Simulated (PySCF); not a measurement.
# C7H7Cl: runs on many settings

Aim: see how C7H7Cl (`C=C1C(=C)C(Cl)=C1C`) answers to the choice of functional, basis, grid and SCF options.

The runs use PySCF 2.14.0, with density-fitted response routines of our own; the level of theory stands in each step. All values are computed, except where a source is named. Atoms count from 0, in the outputs and in this text.

## 1. The molecule as given

15 atoms, charge 0, multiplicity 1; geometry from: GFN2-xTB.

Bonds of the start (Å): C0–C1 1.32, C1–C2 1.50, C2–C3 1.32, C2–C4 1.47, C4–Cl5 1.70, C4–C6 1.36, C6–C7 1.48, C6–C1 1.48, C0–H8 1.08, C0–H9 1.08, C3–H10 1.08, C3–H11 1.08, C7–H12 1.09, C7–H13 1.09, C7–H14 1.09.

## 2. NMR shieldings: PBE0/pcSseg-1

What the job is given:

```
{"job": {"kind": "nmr", "xc": "PBE0", "basis": "pcSseg-1"}, "charge": 0, "multiplicity": 1}
C      0.138311     1.780874    -0.956450
C      0.180726     0.618511    -0.329580
C      1.261339    -0.272486     0.195880
C      2.580844    -0.265469     0.243260
C      0.179350    -1.168089     0.637382
Cl     0.202162    -2.662042     1.449839
C     -0.808540    -0.366115     0.162103
C     -2.283738    -0.416674     0.131870
H      1.038913     2.314376    -1.205379
H     -0.795343     2.236706    -1.239075
H      3.130556    -1.071009     0.699878
H      3.152145     0.545007    -0.174311
H     -2.641419    -0.373437    -0.897091
H     -2.640985    -1.332530     0.596812
H     -2.698735     0.440366     0.662949
```

With the program's defaults for keys left out, this is: GIAO PBE0/pcSseg-1 NMR shielding, non-relativistic, gas phase.

On the command line:

```
$ OMP_NUM_THREADS=1 python probes_run.py task.json out
```

One launch serves the whole session: the jobs run in the order shown.

What it wrote:

```text
coarse grid: 13568 points
cycle   1  E = -730.4395985879  dE =  1.339e+00  |g| = 4.341e-01  |ddm| = 4.348e+00
cycle   2  E = -730.3936527874  dE =  4.595e-02  |g| = 6.129e-01  |ddm| = 9.488e-01
cycle   3  E = -730.4840679421  dE = -9.042e-02  |g| = 1.519e-01  |ddm| = 6.496e-01
cycle   4  E = -730.4901355086  dE = -6.068e-03  |g| = 3.835e-02  |ddm| = 2.096e-01
cycle   5  E = -730.4904584989  dE = -3.230e-04  |g| = 1.718e-02  |ddm| = 5.905e-02
cycle   6  E = -730.4905265283  dE = -6.803e-05  |g| = 4.725e-03  |ddm| = 2.106e-02
cycle   7  E = -730.4905316935  dE = -5.165e-06  |g| = 1.508e-03  |ddm| = 6.077e-03
final grid: 127808 points
cycle   8  E = -730.5389458826  dE = -3.417e-05  |g| = 7.211e-03  |ddm| = 6.392e-02
cycle   9  E = -730.5389424465  dE =  3.436e-06  |g| = 7.935e-03  |ddm| = 1.666e-02
cycle  10  E = -730.5389582663  dE = -1.582e-05  |g| = 2.089e-03  |ddm| = 1.068e-02
cycle  11  E = -730.5389592772  dE = -1.011e-06  |g| = 4.040e-04  |ddm| = 2.205e-03
cycle  12  E = -730.5389593165  dE = -3.922e-08  |g| = 1.020e-04  |ddm| = 5.092e-04
cycle  13  E = -730.5389593184  dE = -1.976e-09  |g| = 5.736e-05  |ddm| = 1.551e-04
cycle  14  E = -730.5389593193  dE = -8.667e-10  |g| = 1.057e-05  |ddm| = 7.285e-05
converged SCF energy = -730.5389593193

GIAO shielding tensors (ppm)
atom      isotropic    diamagn.    paramagn.     s11        s22        s33       span
  0 C       90.909     256.836    -165.927      5.091     88.911    178.724    173.633
  1 C       33.488     257.237    -223.750    -72.008     33.758    138.714    210.721
  2 C       30.521     254.598    -224.077    -69.723     41.136    120.149    189.872
  3 C       90.316     255.301    -164.986      2.689     87.759    180.499    177.810
  4 C       33.244     252.348    -219.104    -57.164     48.959    107.935    165.099
  5 Cl     760.216    1148.844    -388.628    522.194    841.581    916.872    394.678
  6 C       23.279     259.309    -236.030    -72.663     15.588    126.912    199.575
  7 C      175.247     246.128     -70.881    157.956    181.718    186.068     28.112
  8 H       26.713      30.799      -4.086     24.685     25.444     30.011      5.326
  9 H       26.796      31.414      -4.618     24.658     25.350     30.380      5.722
 10 H       26.710      29.652      -2.942     24.411     25.198     30.520      6.109
 11 H       26.701      30.926      -4.225     24.779     25.361     29.963      5.185
 12 H       29.726      28.156       1.571     25.649     27.359     36.171     10.523
 13 H       29.324      27.924       1.400     24.427     29.720     33.824      9.397
 14 H       29.732      28.120       1.612     25.679     27.309     36.208     10.528
```

Wall time 3.1 min (1 thread of Intel Xeon at 2.50GHz, shared host); peak memory 0.84 GiB.

Shifts follow as δ = σ(reference) − σ, with reference shieldings (ppm) from runs at the same level and on the same kind of geometry: ¹H TMS 31.72, ¹³C TMS 186.9, ³⁵Cl HCl 950. The references are single molecules in the gas phase. Atoms listed in one row are averaged.

| atoms | environment | σ (ppm) | δ (ppm) | δ scaled to CDCl3 |
| --- | --- | --- | --- | --- |
| C6 | fully substituted alkene carbon | 23.3 | 163.6 | 157.8 |
| C2 | fully substituted alkene carbon | 30.5 | 156.4 | 150.7 |
| C4 | fully substituted alkene carbon | 33.2 | 153.7 | 148.1 |
| C1 | fully substituted alkene carbon | 33.5 | 153.4 | 147.8 |
| C3 | terminal =CH2 carbon | 90.3 | 96.6 | 92.4 |
| C0 | terminal =CH2 carbon | 90.9 | 96.0 | 91.8 |
| C7 | allylic methyl carbon | 175.2 | 11.7 | 9.5 |
| H11 | hydrogen on a terminal =CH2 carbon | 26.70 | 5.02 | 4.83 |
| H10 | hydrogen on a terminal =CH2 carbon | 26.71 | 5.01 | 4.83 |
| H8 | hydrogen on a terminal =CH2 carbon | 26.71 | 5.00 | 4.82 |
| H9 | hydrogen on a terminal =CH2 carbon | 26.80 | 4.92 | 4.74 |
| H12, H13, H14 | hydrogen on an allylic methyl carbon | 29.59 | 2.12 | 2.11 |
| Cl5 | chlorine bonded to C | 760 | 190 | – |

The scaled column applies a straight-line fit of computed shieldings to shifts measured in CDCl3, with any fitted terms for Cl, Br or S neighbours (root-mean-square error 0.16 ppm for H, 1.9 ppm for C).

Charges from the same density, by scheme (e):

| atoms | Mulliken | IAO | Hirshfeld | ESP fit |
| --- | --- | --- | --- | --- |
| C0 | -0.02 | -0.36 | -0.12 | -0.53 |
| C1 | -0.32 | 0.02 | -0.01 | -0.11 |
| C2 | -0.07 | 0.01 | -0.02 | 0.32 |
| C3 | 0.00 | -0.35 | -0.12 | -0.61 |
| C4 | -0.21 | -0.05 | 0.01 | -0.31 |
| Cl5 | -0.12 | 0.01 | -0.01 | 0.01 |
| C6 | -0.06 | 0.02 | 0.02 | 0.37 |
| C7 | -0.09 | -0.44 | -0.11 | -0.49 |

Mayer bond orders: C0–C1 2.01, C1–C2 0.95, C2–C3 2.00, C2–C4 0.95, C4–Cl5 1.15, C4–C6 1.49, C6–C7 1.12, C6–C1 1.01.

Ring of atoms C1, C2, C4, C6: NICS(0) 1.9, NICS(1) -3.3, NICS(1)zz 2.3 ppm (means of both faces).

Orbitals, density, ELF and potential are computed afterwards from the orbital file.

Frontier orbitals at PBE0/pcSseg-1, with the share of their density that lies nearest to each atom:

| orbital | energy (eV) | lies on |
| --- | --- | --- |
| HOMO | -6.56 | C4, C6 about 21 % each; C0 13 %; Cl5 12 % |
| LUMO | -0.94 | C4, C6 about 27 % each; C0, C3 about 8 % each |

ELF in a plane through or near 13 of the atoms.

Ten even steps from '0' (0.00) to '9' (1.00):
```
0000000000000000000000000000
0000000000000000000000000000
0000000000122322100000000000
0000000001478778641000000000
0000000002687438861000000000
0000024200377228730000000000
0000799950015884100799700000
0001899981156415106999930000
0000379846569278556999610000
0000267248285246193644100000
0003999963487178554664100000
0002999930034444101221000000
0000154100136662000000000000
0000000008994869950000000000
0000000049999699991000000000
0000000018995279980000000000
0000000000220013200000000000
0000000000000000000000000000
0000000000000000000000000000
0000000000000000000000000000
```
The map spans 11.6 Å across and 11.3 Å up, centred on the molecule. Atoms in the plane (x, y in Å): C0 (-0.3, -2.0), C1 (-0.2, -0.7), C2 (-1.2, 0.4), C3 (-2.6, 0.5), C4 (-0.1, 1.3), Cl5 (0.0, 3.0), C6 (0.8, 0.4), C7 (2.3, 0.3), H8 (-1.2, -2.5), H9 (0.6, -2.6), H10 (-3.1, 1.5), H11 (-3.2, -0.4), H13 (2.7, 1.3).

On the surface of density 0.002 e/bohr³ the electrostatic potential runs from -0.72 V near C3 to 0.88 V near H12.

## 3. TDDFT and polarisability: PBE0/def2-SVPD

Same as in step 2 but for these lines:

```diff
@@ -1,2 +1,2 @@
-{"job": {"kind": "nmr", "xc": "PBE0", "basis": "pcSseg-1"}, "charge": 0, "multiplicity": 1}
+{"job": {"kind": "uv", "xc": "PBE0", "basis": "def2-SVPD", "nstates": 6, "ntriplets": 2}, "charge": 0, "multiplicity": 1}
 C      0.138311     1.780874    -0.956450
```

Method: TDDFT PBE0/def2-SVPD, vertical, gas phase, core orbitals frozen in the response.

What it wrote:

```text
coarse grid: 13568 points
cycle   1  E = -730.1387887007  dE =  1.264e+00  |g| = 4.143e-01  |ddm| = 1.157e+01
cycle   2  E = -730.0941441545  dE =  4.464e-02  |g| = 5.911e-01  |ddm| = 2.433e+00
cycle   3  E = -730.1808175164  dE = -8.667e-02  |g| = 1.446e-01  |ddm| = 1.463e+00
cycle   4  E = -730.1864444876  dE = -5.627e-03  |g| = 3.804e-02  |ddm| = 4.835e-01
cycle   5  E = -730.1867735754  dE = -3.291e-04  |g| = 1.665e-02  |ddm| = 1.221e-01
cycle   6  E = -730.1868413744  dE = -6.780e-05  |g| = 4.531e-03  |ddm| = 5.029e-02
cycle   7  E = -730.1868463662  dE = -4.992e-06  |g| = 1.235e-03  |ddm| = 1.386e-02
final grid: 127808 points
cycle   8  E = -730.2747462828  dE = -2.864e-05  |g| = 6.583e-03  |ddm| = 1.790e-01
cycle   9  E = -730.2747429657  dE =  3.317e-06  |g| = 7.480e-03  |ddm| = 4.433e-02
cycle  10  E = -730.2747576514  dE = -1.469e-05  |g| = 1.984e-03  |ddm| = 2.537e-02
cycle  11  E = -730.2747586240  dE = -9.726e-07  |g| = 2.726e-04  |ddm| = 4.514e-03
cycle  12  E = -730.2747586442  dE = -2.017e-08  |g| = 8.539e-05  |ddm| = 1.019e-03
cycle  13  E = -730.2747586455  dE = -1.318e-09  |g| = 5.223e-05  |ddm| = 3.043e-04
cycle  14  E = -730.2747586463  dE = -7.517e-10  |g| = 9.000e-06  |ddm| = 1.386e-04
converged SCF energy = -730.2747586463

Static polarisability (au): isotropic 103.532, principal 60.734 118.072 131.790

Singlet excitations
state   eV       nm        f      main configurations
  1   4.8704    254.6   0.13472   H->L 0.84, H-1->L+1 0.08
  2   4.9778    249.1   0.01599   H-1->L 0.48, H->L+1 0.46
  3   5.9277    209.2   0.01339   H->L+2 0.97
  4   6.0840    203.8   0.55195   H->L+1 0.48, H-1->L 0.46
  5   6.3775    194.4   0.57176   H-1->L+1 0.87, H->L 0.09
  6   6.4408    192.5   0.00101   H-2->L 0.95

Triplet excitations (Tamm-Dancoff, eV): 3.0520 3.7308
```

It took 3.3 min on 1 thread of Intel Xeon at 2.50GHz, shared host; peak memory 0.87 GiB.

The orbitals next to the gap, with their largest atomic shares:

| orbital | eV | atoms |
| --- | --- | --- |
| HOMO−3 | -9.71 | C1 16 %, Cl5 14 %, C6 12 % |
| HOMO−2 | -8.94 | Cl5 53 %, C4 11 %, C2 11 % |
| HOMO−1 | -7.33 | C3 24 %, C2 21 %, C0 20 % |
| HOMO | -6.58 | C6 19 %, C4 19 %, C0 13 % |
| LUMO | -0.99 | C4 24 %, C6 24 %, C3 9 % |
| LUMO+1 | -0.40 | C0 18 %, C3 18 %, C1 17 % |
| LUMO+2 | 0.46 | Cl5 24 %, C7 14 %, C4 10 % |

With each of the 6 states as a Gaussian band of 0.4 eV half-width at 1/e, the curve within the window shown has maxima at 254 nm (ε 6,100), 199 nm (ε 40,000) L/(mol cm). Beyond the last state computed it falls off for lack of states. The curve at chosen wavelengths:

| nm | ε (L/mol/cm) |
| --- | --- |
| 184 | 11686 |
| 188 | 21489 |
| 192 | 31567 |
| 197 | 39357 |
| 201 | 39440 |
| 205 | 34543 |
| 209 | 26761 |
| 214 | 16598 |
| 218 | 10124 |
| 222 | 5773 |
| 226 | 3379 |
| 231 | 2435 |
| 235 | 2740 |
| 239 | 3552 |
| 243 | 4532 |
| 248 | 5568 |
| 252 | 6007 |
| 256 | 6013 |
| 260 | 5616 |
| 265 | 4719 |
| 269 | 3852 |
| 273 | 2986 |
| 277 | 2209 |
| 282 | 1429 |
| 286 | 966 |
| 290 | 631 |

Leading natural transition orbitals of singlet state 5: the hole lies on C3 26 %; C0, C2 about 20 % each; C1 16 %; the particle on C1, C2, C3 about 16 % each; C0 11 %; H10, H11 about 8 % each.

Leading natural transition orbitals of singlet state 1: the hole lies on C0 25 %; C1, C4 about 16 % each; C6 13 %; the particle on C6 27 %; C3, C4 about 16 % each; C2 12 %.

Further results of this job:

| property | computed |
| --- | --- |
| dipole moment (D) | 1.41 |
| polarisability (Å³) | 15.34 |
| HOMO–LUMO gap (eV) | 5.59 |
| −ε(HOMO) (eV) | 6.58 |

[end of part 1 of 2]
